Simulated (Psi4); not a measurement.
**CHClInNO (SMILES O=C=[N][InH][Cl]): a chain of runs**

We compute a series of 16 runs (MP2/def2-SVP, UMP2/def2-SVP) of CHClInNO and its partners. 

Program for the calculation: Psi4 1.11.

### Step 1. The structure to begin with

CHClInNO: 6 atoms, total charge 0, spin state singlet. SMILES: `O=C=[N][InH][Cl]`. The shape is that of a PBE0-D4/def2-TZVP optimisation. This is one conformer, not always the lowest.

Bond lengths: O1–C2 1.166 Å, C2–N3 1.205 Å, N3–In4 2.019 Å, In4–Cl5 2.315 Å, In4–H6 1.687 Å. Angles: O1–C2–N3 176.3°, C2–N3–In4 136.4°, N3–In4–Cl5 111.3°, N3–In4–H6 123.4°, Cl5–In4–H6 125.3°.

### Step 2. A single-point energy at MP2/def2-SVP (density fitting, core potential, density fitting for correlation) (run 1)

The input, calc.inp:

```
memory 1.6 GB

molecule {
  0 1
  O      1.628000    -2.320400     0.058100
  C      0.896600    -1.470900     0.379300
  N      0.136700    -0.626900     0.782100
  In    -0.744200     1.027900     0.031300
  Cl    -0.127000     1.382000    -2.172000
  H     -1.790100     2.008300     0.921200
  symmetry c1
}

set {
  basis           def2-SVP
  num_frozen_docc 12
}

energy("mp2")
```

The run is started by

```sh
$ psi4 -i calc.inp -o calc.out -n 1
```

calc.out, shortened:

```text
[...]
    !!!  WARNING: ECP capability is in beta. Please check occupations closely.  !!!
[...]
  Running in c1 symmetry.
[...]
  Nuclear repulsion =  275.012338807376409
[...]
  Multiplicity = 1
[...]
  Nalpha       = 30
  Nbeta        = 30
[...]
    Number of basis functions: 91
[...]
   @DF-RHF iter   1:  -816.15219129811203   -1.83146e+00   5.90718e-03 DIIS/ADIIS
[...]
   @DF-RHF iter  13:  -816.27165155414150   -3.29692e-12   4.30905e-09 DIIS
[...]
    Orbital Energies [Eh]
    ---------------------
    Doubly Occupied:
       1A   -104.778741     2A    -20.592374     3A    -15.572634
       4A    -11.397070     5A    -10.541047     6A     -8.015447
       7A     -8.013267     8A     -8.013090     9A     -5.447029
      10A     -3.708229    11A     -3.702420    12A     -3.700044
      13A     -1.437503    14A     -1.223014    15A     -1.118075
      16A     -1.092401    17A     -1.091643    18A     -1.091109
      19A     -1.088858    20A     -1.034645    21A     -0.725090
      22A     -0.678747    23A     -0.636607    24A     -0.633491
      25A     -0.542411    26A     -0.487440    27A     -0.462258
      28A     -0.451659    29A     -0.435357    30A     -0.432591
[...]
  @DF-RHF Final Energy:  -816.27165155414150
   => Energetics <=
    Nuclear Repulsion Energy =            275.0123388073764090
    One-Electron Energy =               -1746.2793973267305319
    Two-Electron Energy =                 654.9954069652126236
    Total Energy =                       -816.2716515541414992
[...]
 Multipole Moments:
 ------------------------------------------------------------------------------------
     Multipole            Electronic (a.u.)      Nuclear  (a.u.)        Total (a.u.)
 ------------------------------------------------------------------------------------
 L = 1.  Multiply by 2.5417464519 to convert [e a0] to [Debye]
 Dipole X            :        -31.7549659           30.7718920           -0.9830739
 Dipole Y            :         33.7664796          -32.7410953            1.0253843
 Dipole Z            :         19.5793767          -18.9400144            0.6393623
 Magnitude           :                                                    1.5577649
[...]
```

It took 2.7 s on 1 thread of Intel Xeon Platinum 8375C at 2.90GHz (Ice Lake), shared host; peak memory 0.23 GiB.

### Step 3. The distorted shape: a single-point energy at MP2/def2-SVP (density fitting, core potential, density fitting for correlation) (run 2)

The input, input.in:

```
memory 1600 mb

molecule mol {
  0 1
  O      1.495863    -2.072176    -0.054522
  C      0.764463    -1.222676     0.266678
  N      0.004563    -0.378676     0.669478
  In    -0.744200     1.027900     0.031300
  Cl    -0.127000     1.382000    -2.172000
  H     -1.790100     2.008300     0.921200
  symmetry c1
}

set num_frozen_docc 12

energy_value = energy("mp2/def2-SVP")
```

The run is started by

```sh
$ psi4 -i input.in -o input.out -n 1
```

input.out, shortened:

```text
[...]
    !!!  WARNING: ECP capability is in beta. Please check occupations closely.  !!!
[...]
  Running in c1 symmetry.
[...]
  Nuclear repulsion =  289.286581915757665
[...]
  Multiplicity = 1
[...]
  Nalpha       = 30
  Nbeta        = 30
[...]
    Number of basis functions: 91
[...]
   @DF-RHF iter   1:  -816.07440673653878   -1.43810e+00   6.32741e-03 DIIS/ADIIS
[...]
   @DF-RHF iter  12:  -816.20890720414070   -4.32010e-12   6.97365e-09 DIIS
[...]
    Orbital Energies [Eh]
    ---------------------
    Doubly Occupied:
       1A   -104.763282     2A    -20.620115     3A    -15.585030
       4A    -11.426945     5A    -10.525950     6A     -8.000339
       7A     -7.998262     8A     -7.998103     9A     -5.432055
      10A     -3.691644    11A     -3.691406    12A     -3.684743
      13A     -1.463207    14A     -1.279756    15A     -1.104599
      16A     -1.097275    17A     -1.083685    18A     -1.079236
      19A     -1.073896    20A     -1.022939    21A     -0.753756
      22A     -0.712680    23A     -0.662428    24A     -0.661845
      25A     -0.527949    26A     -0.493484    27A     -0.476619
      28A     -0.444638    29A     -0.441329    30A     -0.436144
[...]
  @DF-RHF Final Energy:  -816.20890720414070
   => Energetics <=
    Nuclear Repulsion Energy =            289.2865819157576652
    One-Electron Energy =               -1774.5243017628495181
    Two-Electron Energy =                 669.0288126429510385
    Total Energy =                       -816.2089072041407007
[...]
 Multipole Moments:
 ------------------------------------------------------------------------------------
     Multipole            Electronic (a.u.)      Nuclear  (a.u.)        Total (a.u.)
 ------------------------------------------------------------------------------------
 L = 1.  Multiply by 2.5417464519 to convert [e a0] to [Debye]
 Dipole X            :        -29.4179172           28.7903987           -0.6275185
 Dipole Y            :         29.4273092          -29.0187904            0.4085188
 Dipole Z            :         21.4792232          -20.6288657            0.8503575
 Magnitude           :                                                    1.1330379
[...]
```

It took 2.7 s on 1 thread of Intel Xeon Platinum 8375C at 2.90GHz (Ice Lake), shared host; peak memory 0.23 GiB.

Runs 3 to 11 aren't shown in full; the table further down has their settings and results.

### Step 4. The distorted shape: the energy at UMP2/def2-SVP (density fitting, core potential, density fitting for correlation) (run 12)

The input, job.inp:

```
memory 1.6 GB

molecule {
  O      6.40583141   -10.63922989     2.94743796
  C      5.02368572    -9.03390755     3.55441799
  N      3.58768284    -7.43897870     4.31559968
  In    -1.40633418     1.94244948     0.05914843
  Cl    -0.23999522     2.61160150    -4.10448514
  H     -3.38279874     3.79513698     1.74081571
  units bohr
  symmetry c1
}

set {
  basis def2-SVP
  reference uhf
  guess_mix true
  num_frozen_docc 12
}

set reference uhf
set stability_analysis follow
set max_attempts 5
energy('scf')
set stability_analysis none
set guess read
set guess_mix false

e, wfn = energy('mp2', return_wfn=True)
```

The run is started by

```sh
$ psi4 -i job.inp -o job.out -n 1
```

job.out, shortened:

```text
[...]
    !!!  WARNING: ECP capability is in beta. Please check occupations closely.  !!!
[...]
  Running in c1 symmetry.
[...]
  Nuclear repulsion =  202.166211991099431
[...]
  Multiplicity = 1
[...]
  Nalpha       = 30
  Nbeta        = 30
[...]
    Number of basis functions: 91
[...]
   @DF-UHF iter   1:  -815.86767024203800   -1.96194e+00   6.29583e-03 DIIS/ADIIS
[...]
    !!!  WARNING: ECP capability is in beta. Please check occupations closely.  !!!
[...]
   @DF-UHF iter   7:  -816.16019765204328   -3.63798e-12   6.51248e-09 DIIS
[...]
   @S^2 Observed:                1.105819939E+00
[...]
    Orbital Energies [Eh]
    ---------------------
    Alpha Occupied:
       1A   -104.752983     2A    -20.673651     3A    -15.620402
       4A    -11.420934     5A    -10.515844     6A     -7.991594
       7A     -7.987801     8A     -7.987695     9A     -5.411249
      10A     -3.668973    11A     -3.665055    12A     -3.661943
      13A     -1.483428    14A     -1.204425    15A     -1.087018
      16A     -1.055665    17A     -1.053296    18A     -1.049898
      19A     -1.049647    20A     -1.008162    21A     -0.777267
      22A     -0.700148    23A     -0.601989    24A     -0.595490
      25A     -0.566661    26A     -0.474399    27A     -0.456733
      28A     -0.437472    29A     -0.437452    30A     -0.297985
    Alpha Virtual:
[...]
  @DF-UHF Final Energy:  -816.16019765204328
   => Energetics <=
    Nuclear Repulsion Energy =            202.1662119910994306
    One-Electron Energy =               -1600.7115975676549624
    Two-Electron Energy =                 582.3851879245121381
    Total Energy =                       -816.1601976520432800
  UHF NO Occupations:
  HONO-2 :   28  A 1.9954676
  HONO-1 :   29  A 1.9583964
[...]
 Multipole Moments:
 ------------------------------------------------------------------------------------
     Multipole            Electronic (a.u.)      Nuclear  (a.u.)        Total (a.u.)
 ------------------------------------------------------------------------------------
 L = 1.  Multiply by 2.5417464519 to convert [e a0] to [Debye]
 Dipole X            :        -57.2258164           57.1917035           -0.0341130
 Dipole Y            :         81.9653354          -82.3715979           -0.4062625
 Dipole Z            :         -2.7581913            3.5778581            0.8196667
 Magnitude           :                                                    0.9154597
[...]
```

Run time: 6.9 s. Hardware: 1 thread of Intel Xeon Platinum 8375C at 2.90GHz (Ice Lake), shared host; peak memory 0.24 GiB.

Runs 13 to 15 aren't shown in full; the table further down has their settings and results.

(Part 1 of 2 ends here.)
